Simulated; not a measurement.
# SmBiH3: what a guessed cell relaxes into, part 2 of 2

Aim: relax a trial structure of SmBiH3 and see where it ends.

DFT PBE, scalar-relativistic, plane waves, PAW; 4f electrons in the core of a trivalent norm-conserving potential.

### Step 4. Full relaxation

The end of the coarse run is made exact in the group found at a tolerance of 0.06 Å and reduced to its primitive cell.

input.yaml

```yaml
crystal:
  lattice:
    - [4.3534514, 0.0, 0.0]
    - [0.0, 4.3534514, 0.0]
    - [0.0, 0.0, 4.0958008017]
  atoms:
    - { symbol: Sm, position: [0.0, 0.0, 0.0] }
    - { symbol: Bi, position: [0.5, 0.5, 0.5] }
    - { symbol: H, position: [0.0, 0.0, 0.5] }
    - { symbol: H, position: [0.0, 0.5, 0.0] }
    - { symbol: H, position: [0.5, 0.0, 0.0] }
basis:
  ecutwfc: 690
kpoints:
  mp_grid: { grid: [10, 10, 10] }
hamiltonian:
  xc: pbe
  pseudopotentials:
    kind: paw
    paw: { Sm: "pseudopotentials/pbe/nc/lanthanide_3plus/Sm.nc.paw" }
scf:
  occupations: { method: gaussian, width: 0.1 }
output:
  forces: true
  stress: true
  eigenvalues: true
relax:
  adjacent_minimum: "off"
  f_tol: 0.01
  max_steps: 80
  cell: { stress_tol: 0.05 }
```

On the command line:

```bash
> dft run input.yaml --threads 1 --pin off --max-ram 2560MiB --backend cpu --events-out ev --progress --plain --runs-dir out
```

Log:

```text
Warning: RAYON_NUM_THREADS=1 ignored (pool sized by the plan → 1); use --threads N
Sm: read from a norm-conserving record beside PAW files; such a site has no one-centre terms, and under a hybrid no exact exchange with its core (scaled_semilocal), whatever hamiltonian.pseudopotentials.frozen_core_exchange says
Engine: dft, x86_64-unknown-linux-gnu
Pseudopotentials: kind: paw
Pseudopotential: Sm, nc, valence charge 11, recommended cutoff 680.284656 eV (normal), <dir>
Pseudopotential: Bi, paw, valence charge 15, recommended cutoff 420 eV (normal), Bi.paw
Pseudopotential: H, paw, valence charge 1, recommended cutoff 420 eV (normal), H.paw
Functional definition: PBE
  parameter kappa = 0.804
  parameter beta = 0.06672455060314922
  exchange = pbe_x(kappa = kappa, mu = beta*pi^2/3)
  correlation = pbe_c(beta = beta)
Crystal: 5 atoms, lattice volume = 77.626 Å³
Basis set: ecut = 690 eV, 3221 PW (Γ), exchange–correlation on 80×80×72 points (8 copies of the dense FFT grid, shifted against one another)
Bands: 20, of which v1, the nominal top of the filled ones, is band 15 counted from 1 (14 counted from 0)
Symmetry: 16 space group operations
Space group: P4/mmm (ITA 123), of the structure as read, at distance tolerance 4.3e-5 Å
k-points: 126 of 1000
Non-local potential: Sm, projectors of the file, l = 0: 2, l = 1: 2, l = 2: 2, l = 3: 1
Non-local potential: Bi, projectors of the file, l = 0: 2, l = 1: 2, l = 2: 2, l = 3: 2
Non-local potential: H, projectors of the file, l = 0: 2, l = 1: 1
PAW form: soft (Blöchl's): semilocal exchange-correlation on the pseudo side does not see the compensation charge
PAW one-centre angular grid: Bi, 590 points (default); XC on 64 Gauss nodes
PAW one-centre angular grid: H, 110 points (default); XC on 64 Gauss nodes
Initial density: superposition of atomic densities (chi_scale 0.1, normalization cell, long waves kept (reshape's long-wave potential 0.00 eV rms))
Initial wavefunctions: pseudopotential atomic-orbital guess
Functional: x = pbe(κ = 0.804, μ = 0.2195149727645171), c = pbe(β = 0.06672455060314922)
SCF iter   1: F=—  HF=-13537.616757 eV  |F-HF|=—  |Δ(HF+E_count)|=         —  Δρ=7.59e-2  dr2=1.01e1  ethr=3.10e-3  ⟨swp⟩=6.2  Hψ=13181  notcnv=0
preconditioner: auto → Kerker (q_TF=auto, 2.315 Å⁻¹)  [metal: Δε(μ)=0.018 eV  Ē_g=7.272 eV  σ=0.100 eV  W_gap=0.10  n_scr=18 (ndim 8)  ℏωp=14.0 eV  f_vac=0.000  D(μ)=2.58/eV (n_scr^D=18)]
SCF iter   2: F=—  HF=-13535.301490 eV  |F-HF|=—  |Δ(HF+E_count)|=    2.32e0  Δρ=4.07e-2  dr2=3.40e0  ethr=3.10e-3  ⟨swp⟩=3.1  Hψ=5777  notcnv=0  defer=102
SCF iter   3: F=—  HF=-13534.242351 eV  |F-HF|=—  |Δ(HF+E_count)|=    1.06e0  Δρ=1.00e-2  dr2=3.95e-2  ethr=3.10e-3  ⟨swp⟩=3.5  Hψ=5310  notcnv=0  defer=100
SCF iter   4: F=—  HF=-13534.240694 eV  |F-HF|=—  |Δ(HF+E_count)|=   1.66e-3  Δρ=1.87e-3  dr2=6.09e-3  ethr=1.36e-4  ⟨swp⟩=2.4  Hψ=4895  notcnv=0  defer=96
SCF iter   5: F=—  HF=-13534.240222 eV  |F-HF|=—  |Δ(HF+E_count)|=   4.72e-4  Δρ=4.30e-4  dr2=2.39e-4  ethr=2.10e-5  ⟨swp⟩=2.1  Hψ=3388  notcnv=0  defer=96
SCF iter   6: F=—  HF=-13534.240286 eV  |F-HF|=—  |Δ(HF+E_count)|=   6.39e-5  Δρ=9.10e-5  dr2=9.59e-6  ethr=8.24e-7  ⟨swp⟩=2.2  Hψ=3759  notcnv=0  defer=96
SCF iter   7: F=—  HF=-13534.240301 eV  |F-HF|=—  |Δ(HF+E_count)|=   1.49e-5  Δρ=2.50e-5  dr2=4.73e-7  ethr=3.31e-8  ⟨swp⟩=2.1  Hψ=3734  notcnv=0  defer=96
SCF iter   8: F=-13534.240301 eV  HF=-13534.240301 eV  |F-HF|=2.05e-9  |Δ(HF+E_count)|=   6.14e-8  Δρ=4.85e-6  dr2=2.07e-8  ethr=3.45e-10  ⟨swp⟩=12.2  Hψ=16159  notcnv=0
SCF 1 converged in 8 iterations: F = -13534.240301 eV  dr2 = 2.07e-8
relax step   1: F+E_penalty+E_count = -13534.24030103 eV  Δ(F+E_penalty+E_count) = +0.000e0 eV  max|allowed force component| = 6.104e-29 eV/Å  Δτ_max = 0.0000 Å  P = +0.217 GPa  Ω = 77.626 Å³  (8 SCF iters, dr2 threshold 1.00e-7 eV, accepted)
Crystal: 5 atoms, lattice volume = 78.209 Å³
Basis set: ecut = 690 eV, 3207 PW (Γ), exchange–correlation on 80×80×72 points (8 copies of the dense FFT grid, shifted against one another)
Initial density: handed on by an earlier stage of this run
Initial wavefunctions: those handed on with the density
iter 1 solved again at ethr=1.26e-4 eV; its pass at ethr=3.10e-3 eV (dr2=3.65e-2 eV) is discarded
SCF iter   1: F=—  HF=-13534.268162 eV  |F-HF|=—  |Δ(HF+E_count)|=         —  Δρ=5.62e-3  dr2=3.70e-2  ethr=1.26e-4  ⟨swp⟩=2.0  Hψ=16576  notcnv=0
preconditioner: auto → Kerker (q_TF=auto, 2.312 Å⁻¹)  [metal: Δε(μ)=0.009 eV  Ē_g=7.316 eV  σ=0.100 eV  W_gap=0.05  n_scr=18 (ndim 8)  ℏωp=13.9 eV  f_vac=0.000  D(μ)=3.29/eV (n_scr^D=26)]
SCF iter   2: F=—  HF=-13534.260628 eV  |F-HF|=—  |Δ(HF+E_count)|=   7.53e-3  Δρ=2.55e-3  dr2=9.68e-3  ethr=1.26e-4  ⟨swp⟩=1.5  Hψ=2594  notcnv=0
SCF iter   3: F=—  HF=-13534.258005 eV  |F-HF|=—  |Δ(HF+E_count)|=   2.62e-3  Δρ=5.17e-4  dr2=2.72e-4  ethr=3.34e-5  ⟨swp⟩=2.0  Hψ=3240  notcnv=0
SCF iter   4: F=—  HF=-13534.257968 eV  |F-HF|=—  |Δ(HF+E_count)|=   3.74e-5  Δρ=9.00e-5  dr2=7.95e-6  ethr=9.39e-7  ⟨swp⟩=2.2  Hψ=4141  notcnv=0  defer=1
SCF iter   5: F=—  HF=-13534.257970 eV  |F-HF|=—  |Δ(HF+E_count)|=   2.09e-6  Δρ=3.00e-5  dr2=9.28e-7  ethr=1.72e-9  ⟨swp⟩=8.9  Hψ=14879  notcnv=0
SCF iter   6: F=-13534.257970 eV  HF=-13534.257970 eV  |F-HF|=1.22e-8  |Δ(HF+E_count)|=   2.87e-7  Δρ=6.99e-6  dr2=4.22e-8  ethr=1.72e-9  ⟨swp⟩=5.6  Hψ=10797  notcnv=0
SCF 2 converged in 6 iterations: F = -13534.257970 eV  dr2 = 4.22e-8
relax step   2: F+E_penalty+E_count = -13534.25797033 eV  Δ(F+E_penalty+E_count) = -1.767e-2 eV  max|allowed force component| = 1.017e-29 eV/Å  Δτ_max = 0.0000 Å  P = -0.395 GPa  Ω = 78.209 Å³  energy of the carried Pulay correction = -1.606e-5 eV  (6 SCF iters, dr2 threshold 5.00e-7 eV, accepted)
Crystal: 5 atoms, lattice volume = 76.834 Å³
Basis set: ecut = 690 eV, 3151 PW (Γ), exchange–correlation on 80×80×72 points (8 copies of the dense FFT grid, shifted against one another)
iter 1 solved again at ethr=4.32e-5 eV; its pass at ethr=3.10e-3 eV (dr2=1.25e-2 eV) is discarded
SCF iter   1: F=—  HF=-13534.263537 eV  |F-HF|=—  |Δ(HF+E_count)|=         —  Δρ=2.93e-3  dr2=1.26e-2  ethr=4.32e-5  ⟨swp⟩=1.8  Hψ=17146  notcnv=0
preconditioner: auto → Kerker (q_TF=auto, 2.319 Å⁻¹)  [metal: Δε(μ)=0.012 eV  Ē_g=7.378 eV  σ=0.100 eV  W_gap=0.07  n_scr=18 (ndim 8)  ℏωp=14.1 eV  f_vac=0.000  D(μ)=3.42/eV (n_scr^D=26)]
SCF iter   2: F=—  HF=-13534.260960 eV  |F-HF|=—  |Δ(HF+E_count)|=   2.58e-3  Δρ=1.38e-3  dr2=3.51e-3  ethr=4.32e-5  ⟨swp⟩=1.3  Hψ=2575  notcnv=0
SCF iter   3: F=—  HF=-13534.259941 eV  |F-HF|=—  |Δ(HF+E_count)|=   1.02e-3  Δρ=2.73e-4  dr2=9.72e-5  ethr=1.21e-5  ⟨swp⟩=2.1  Hψ=3456  notcnv=0
SCF iter   4: F=—  HF=-13534.259937 eV  |F-HF|=—  |Δ(HF+E_count)|=   4.06e-6  Δρ=6.59e-5  dr2=4.41e-6  ethr=3.35e-7  ⟨swp⟩=2.1  Hψ=3898  notcnv=0
SCF iter   5: F=-13534.259937 eV  HF=-13534.259937 eV  |F-HF|=7.14e-8  |Δ(HF+E_count)|=   6.28e-7  Δρ=2.05e-5  dr2=4.39e-7  ethr=1.72e-9  ⟨swp⟩=8.3  Hψ=14411  notcnv=0
SCF 3 converged in 5 iterations: F = -13534.259937 eV  dr2 = 4.39e-7
relax step   3: F+E_penalty+E_count = -13534.25993725 eV  Δ(F+E_penalty+E_count) = -1.967e-3 eV  max|allowed force component| = 5.052e-29 eV/Å  Δτ_max = 0.0000 Å  P = +0.466 GPa  Ω = 76.834 Å³  energy of the carried Pulay correction = +4.239e-6 eV  (5 SCF iters, dr2 threshold 5.00e-7 eV, accepted)
Crystal: 5 atoms, lattice volume = 77.536 Å³
Basis set: ecut = 690 eV, 3191 PW (Γ), exchange–correlation on 80×80×72 points (8 copies of the dense FFT grid, shifted against one another)
iter 1 solved again at ethr=1.80e-5 eV; its pass at ethr=3.10e-3 eV (dr2=5.22e-3 eV) is discarded
SCF iter   1: F=—  HF=-13534.262357 eV  |F-HF|=—  |Δ(HF+E_count)|=         —  Δρ=1.95e-3  dr2=5.23e-3  ethr=1.80e-5  ⟨swp⟩=2.0  Hψ=16203  notcnv=0
preconditioner: auto → Kerker (q_TF=auto, 2.316 Å⁻¹)  [metal: Δε(μ)=0.011 eV  Ē_g=7.355 eV  σ=0.100 eV  W_gap=0.06  n_scr=18 (ndim 8)  ℏωp=14.0 eV  f_vac=0.000  D(μ)=3.38/eV (n_scr^D=26)]
SCF iter   2: F=—  HF=-13534.261277 eV  |F-HF|=—  |Δ(HF+E_count)|=   1.08e-3  Δρ=9.17e-4  dr2=1.48e-3  ethr=1.80e-5  ⟨swp⟩=1.3  Hψ=2590  notcnv=0
SCF iter   3: F=—  HF=-13534.260873 eV  |F-HF|=—  |Δ(HF+E_count)|=   4.04e-4  Δρ=1.97e-4  dr2=3.71e-5  ethr=5.10e-6  ⟨swp⟩=2.0  Hψ=3071  notcnv=0
SCF iter   4: F=—  HF=-13534.260876 eV  |F-HF|=—  |Δ(HF+E_count)|=   2.96e-6  Δρ=3.52e-5  dr2=1.49e-6  ethr=1.28e-7  ⟨swp⟩=2.4  Hψ=3965  notcnv=0
SCF iter   5: F=-13534.260876 eV  HF=-13534.260876 eV  |F-HF|=1.97e-8  |Δ(HF+E_count)|=   1.28e-7  Δρ=1.27e-5  dr2=1.72e-7  ethr=1.72e-9  ⟨swp⟩=7.3  Hψ=13576  notcnv=0
SCF 4 converged in 5 iterations: F = -13534.260876 eV  dr2 = 1.72e-7
relax step   4: F+E_penalty+E_count = -13534.26087639 eV  Δ(F+E_penalty+E_count) = -9.391e-4 eV  max|allowed force component| = 5.080e-29 eV/Å  Δτ_max = 0.0000 Å  P = -0.006 GPa  Ω = 77.536 Å³  energy of the carried Pulay correction = -9.672e-6 eV  (5 SCF iters, dr2 threshold 5.00e-7 eV, accepted)
Crystal: 5 atoms, lattice volume = 77.521 Å³
iter 1 solved again at ethr=4.68e-6 eV; its pass at ethr=3.10e-3 eV (dr2=1.36e-3 eV) is discarded
SCF iter   1: F=—  HF=-13534.261458 eV  |F-HF|=—  |Δ(HF+E_count)|=         —  Δρ=1.01e-3  dr2=1.20e-3  ethr=4.68e-6  ⟨swp⟩=2.9  Hψ=15665  notcnv=0
preconditioner: auto → Kerker (q_TF=auto, 2.316 Å⁻¹)  [metal: Δε(μ)=0.004 eV  Ē_g=7.348 eV  σ=0.100 eV  W_gap=0.02  n_scr=18 (ndim 8)  ℏωp=14.0 eV  f_vac=0.000  D(μ)=3.41/eV (n_scr^D=26)]
SCF iter   2: F=—  HF=-13534.261212 eV  |F-HF|=—  |Δ(HF+E_count)|=   2.46e-4  Δρ=4.56e-4  dr2=3.13e-4  ethr=4.14e-6  ⟨swp⟩=1.5  Hψ=2796  notcnv=0
SCF iter   3: F=—  HF=-13534.261121 eV  |F-HF|=—  |Δ(HF+E_count)|=   9.16e-5  Δρ=8.86e-5  dr2=1.18e-5  ethr=1.08e-6  ⟨swp⟩=2.0  Hψ=3326  notcnv=0
SCF iter   4: F=—  HF=-13534.261117 eV  |F-HF|=—  |Δ(HF+E_count)|=   3.54e-6  Δρ=3.15e-5  dr2=5.72e-7  ethr=4.08e-8  ⟨swp⟩=2.2  Hψ=3692  notcnv=0
SCF iter   5: F=-13534.261117 eV  HF=-13534.261117 eV  |F-HF|=2.09e-8  |Δ(HF+E_count)|=   8.39e-8  Δρ=5.71e-6  dr2=4.55e-8  ethr=2.56e-10  ⟨swp⟩=7.3  Hψ=13300  notcnv=0
SCF 5 converged in 5 iterations: F = -13534.261117 eV  dr2 = 4.55e-8
relax step   5: F+E_penalty+E_count = -13534.26111732 eV  Δ(F+E_penalty+E_count) = -2.409e-4 eV  max|allowed force component| = 5.093e-29 eV/Å  Δτ_max = 0.0000 Å  P = +0.001 GPa  Ω = 77.521 Å³  energy of the carried Pulay correction = -8.232e-6 eV  (5 SCF iters, dr2 threshold 7.43e-8 eV, accepted)
Basis set: ecut = 690 eV, 3191 PW (Γ), exchange–correlation on 80×80×80 points (8 copies of the dense FFT grid, shifted against one another)
Initial wavefunctions: pseudopotential atomic-orbital guess (no wavefunctions were taken with the density)
iter 1 solved again at ethr=1.33e-7 eV; its pass at ethr=3.10e-3 eV (dr2=3.85e-5 eV) is discarded
SCF iter   1: F=—  HF=-13534.260913 eV  |F-HF|=—  |Δ(HF+E_count)|=         —  Δρ=1.51e-4  dr2=3.19e-7  ethr=1.33e-7  ⟨swp⟩=4.7  Hψ=21744  notcnv=0
preconditioner: auto → Kerker (q_TF=auto, 2.316 Å⁻¹)  [metal: Δε(μ)=0.006 eV  Ē_g=7.349 eV  σ=0.100 eV  W_gap=0.03  n_scr=18 (ndim 8)  ℏωp=14.0 eV  f_vac=0.000  D(μ)=3.41/eV (n_scr^D=26)]
SCF iter   2: F=—  HF=-13534.261122 eV  |F-HF|=—  |Δ(HF+E_count)|=   2.10e-4  Δρ=7.62e-5  dr2=8.42e-8  ethr=1.10e-9  ⟨swp⟩=2.4  Hψ=3961  notcnv=0
SCF iter   3: F=—  HF=-13534.261187 eV  |F-HF|=—  |Δ(HF+E_count)|=   6.44e-5  Δρ=1.29e-6  dr2=2.42e-9  ethr=2.90e-10  ⟨swp⟩=2.1  Hψ=3488  notcnv=0
SCF iter   4: F=—  HF=-13534.261187 eV  |F-HF|=—  |Δ(HF+E_count)|=   3.53e-9  Δρ=9.15e-7  dr2=8.62e-10  ethr=8.33e-12  ⟨swp⟩=2.9  Hψ=3894  notcnv=0
SCF iter   5: F=-13534.261187 eV  HF=-13534.261187 eV  |F-HF|=1.82e-12  |Δ(HF+E_count)|=   3.94e-9  Δρ=1.00e-7  dr2=4.45e-12  ethr=1.00e-12  ⟨swp⟩=5.0  Hψ=12807  notcnv=0
SCF 6 converged in 5 iterations: F = -13534.261187 eV  dr2 = 4.45e-12
relax step   6: F+E_penalty+E_count = -13534.26118682 eV  Δ(F+E_penalty+E_count) = -6.950e-5 eV  max|allowed force component| = 5.103e-29 eV/Å  Δτ_max = 0.0000 Å  P = +0.004 GPa  Ω = 77.521 Å³  stress off target by 2.90e-2 GPa  SCF on the basis re-selected at this cell (its energy is not comparable with the rows above)  (5 SCF iters)
basis re-selected at this cell: Δ(F+E_penalty+E_count) = -6.950e-5 eV, ΔP = +0.003 GPa vs the last step (what re-selecting the basis moved, of the pressure what is left beyond the Pulay correction that the steps carried, after the strain that the cell walked since its last selection, with what the two solves' SCF thresholds leave and, on support functions, any second-order correction that the steps lacked; it is no measure of the basis error at this ecutwfc). The dense FFT grid was sized anew with the basis: this SCF ran on 40×40×40 points, the steps before it on 40×40×36, so part of this shift can come from that change (see relax.cell in the input reference). This SCF's stress stands 2.90e-2 GPa from its target on what of the cell is left free (relax.cell.stress_tol is 5.00e-2 GPa) and its largest allowed force component is 5.10e-29 eV/Å (relax.f_tol is 1.00e-2 eV/Å): within both
SCF converged after 5 iterations
Free energy (F): -13534.261187 eV
Harris-Foulkes:  -13534.261187 eV  (|F-HF|=1.82e-12)
Internal energy: -13534.244127 eV  (E = F + TS)
E sigma→0 (E₀):  -13534.252657 eV
Entropy (-TS):   -0.017060 eV (-3.412 meV/atom)
Fermi energy:    8.951151 eV
--- Per-component energies (eV) ---
  E_band       = -216.747996
  E_kinetic    = 601.255415
  E_local      = -2027.192034  (includes V_loc(G=0)·N_el)
  E_nonlocal   = 597.128395
  E_hartree    = 632.882379
  E_xc         = -449.528855
  E_vxc        = -365.447859  (∫ρ·V_xc dr)
  E_paw        = -10664.781901  (= ΣΔE_a)
  E_vpaw       = -288.256639  (= ΣTr[D̂ρ^β])
  E_aug_tail   = 0.000028  (compensation charges beyond the density's cutoff)
  E_ewald      = -2224.007553
  E_smearing   = -0.017060  (= −TS)
  E_closure    = 0.000000  (closes the sum)
  Σ components = -13534.261187   (vs F -13534.261187, Δ=0.00e0)
--- Forces (eV/Å), atoms counted from 1 ---
  atom   1  Sm    -0.00000000     0.00000000     0.00000000
  atom   2  Bi     0.00000000    -0.00000000     0.00000000
  atom   3  H      0.00000000     0.00000000     0.00000000
  atom   4  H     -0.00000000     0.00000000     0.00000000
  atom   5  H     -0.00000000    -0.00000000    -0.00000000
  max |Σ_I F_I| component: 6.04e-29 eV/Å
--- Stress (GPa, compression-positive) ---
       -0.008471       0.000000       0.000000
        0.000000      -0.008471       0.000000
        0.000000       0.000000       0.029012
  P = ⅓ Tr σ = 0.0040 GPa (0.040 kbar)
--- Band table (eV; the first three rows and the last of 126) ---
  k-point 0: bands = ["-31.6054", "-13.8639", "-13.8624", "-13.8522", "-13.8522", "-13.8513", "-11.0277", "-11.0277", "-11.0269", "-2.3502", "4.6342", "4.6367", "5.4689", "9.0215", "9.0215", "9.0317", "12.4083", "12.4141", "12.4141", "16.6136"]
  k-point 1: bands = ["-31.6049", "-13.8623", "-13.8623", "-13.8530", "-13.8530", "-13.8512", "-11.0488", "-11.0261", "-11.0261", "-2.2907", "4.6281", "4.6499", "5.3469", "8.9698", "8.9698", "9.2755", "12.4206", "12.4869", "12.4869", "16.0292"]
  k-point 2: bands = ["-31.6033", "-13.8621", "-13.8581", "-13.8549", "-13.8549", "-13.8511", "-11.1052", "-11.0220", "-11.0220", "-2.1266", "4.2086", "4.6848", "5.5841", "8.8378", "8.8378", "9.7886", "12.4533", "12.7117", "12.7117", "15.1770"]
  k-point 125: bands = ["-31.5875", "-13.8689", "-13.8689", "-13.8678", "-13.8367", "-13.8355", "-11.1979", "-11.1965", "-11.1965", "-0.9775", "6.1544", "6.1586", "6.1586", "6.8270", "6.8270", "6.8346", "12.8766", "12.8814", "13.7540", "14.4923"]
--- Relaxed structure (5 steps of the walk, 5 accepted, 1 SCFs on fresh bases) ---
  F+E_penalty+E_count = -13534.26118682 eV   max|allowed force component| = 5.103e-29 eV/Å   (the final SCF, on the basis selected at the relaxed cell)
  cell:  # Å, volume = 77.5215 Å³
    - [4.265367008232505, -2.456869694177011e-34, 0.0]
    - [-2.456869694177011e-34, 4.265367008232505, 0.0]
    - [0.0, 0.0, 4.260977010714564]
  atoms:
    - { symbol: Sm, position: [-1.52072082022809e-36, 4.8386571552711935e-37, 0.0] }
    - { symbol: Bi, position: [0.5, 0.5, 0.5000000000000001] }
    - { symbol: H, position: [6.774120017379671e-36, -2.07371020940194e-37, 0.5000000000000001] }
    - { symbol: H, position: [-2.364029638718211e-35, 0.5, 0.0] }
    - { symbol: H, position: [0.5, 2.9031942931627134e-36, 0.0] }
```

It took 2.5 min on 1 thread of Intel Xeon at 2.70GHz, shared host; peak memory 0.63 GiB.

The steps of the relaxation:

| step | E - E(step 1) (eV/cell) | largest force component (eV/Å) | pressure (GPa) | volume (Å³) |
| --- | --- | --- | --- | --- |
| 1 | 0.0000 | 0.0000 | 0.22 | 77.63 |
| 2 | -0.0177 | 0.0000 | -0.40 | 78.21 |
| 3 | -0.0196 | 0.0000 | 0.47 | 76.83 |
| 4 | -0.0206 | 0.0000 | -0.01 | 77.54 |
| 5 | -0.0208 | 0.0000 | 0.00 | 77.52 |
| 6 | -0.0209 | 0.0000 | 0.00 | 77.52 |

Step 1 is the start. Step 6 repeats the geometry before it on a plane-wave basis chosen anew for that cell, so its energy need not be comparable with the rows above.

|  | before | after | change |
| --- | --- | --- | --- |
| a (Å) | 4.353 | 4.265 | -2.0 % |
| b (Å) | 4.353 | 4.265 | -2.0 % |
| c (Å) | 4.096 | 4.261 | +4.0 % |
| volume (Å³/atom) | 15.53 | 15.50 | -0.1 % |
| shortest distance (Å) | 2.048 | 2.130 | +4.0 % |
| space group (0.01 Å) | P4/mmm | Pm-3m | changed |

The run keeps the 16 symmetry operations of the start, so it could not have lowered the symmetry.

### Step 5. Summary of results

The summary covers parts 1 to 2. Changes of volume or cell count from the first structure of part 1.

| quantity | value |
| --- | --- |
| symmetry at the end (tolerance 0.05 Å) | space group Pm-3m (No. 221) |
| conventional cell | a = 4.264 Å, b = 4.264 Å, c = 4.264 Å, α = 90.00°, β = 90.00°, γ = 90.00° |
| volume | 15.50 Å³/atom |
| energy over the elements (uncorrected; H, N, O, F and Cl as molecules) | +0.03 eV/atom |
| gap on the mesh | none (metal) |

**Reading.** The symmetry goes from space group Cmmm (No. 65) to space group Pm-3m (No. 221) (read at 0.05 Å; 0.001 Å gives P4/mmm (No. 123)), and the volume per atom grows by 16.9 % from the first guess. The formation energy of this structure is too near zero to say whether it is bound against the elements. No finished test with a distortion of lower symmetry is shown, so the end may be a saddle point. The runs treat Bi, Sm without spin-orbit coupling. The lanthanide's 4f electrons sit in the core of its potential, so it is trivalent by construction and shows no f bands or moments.

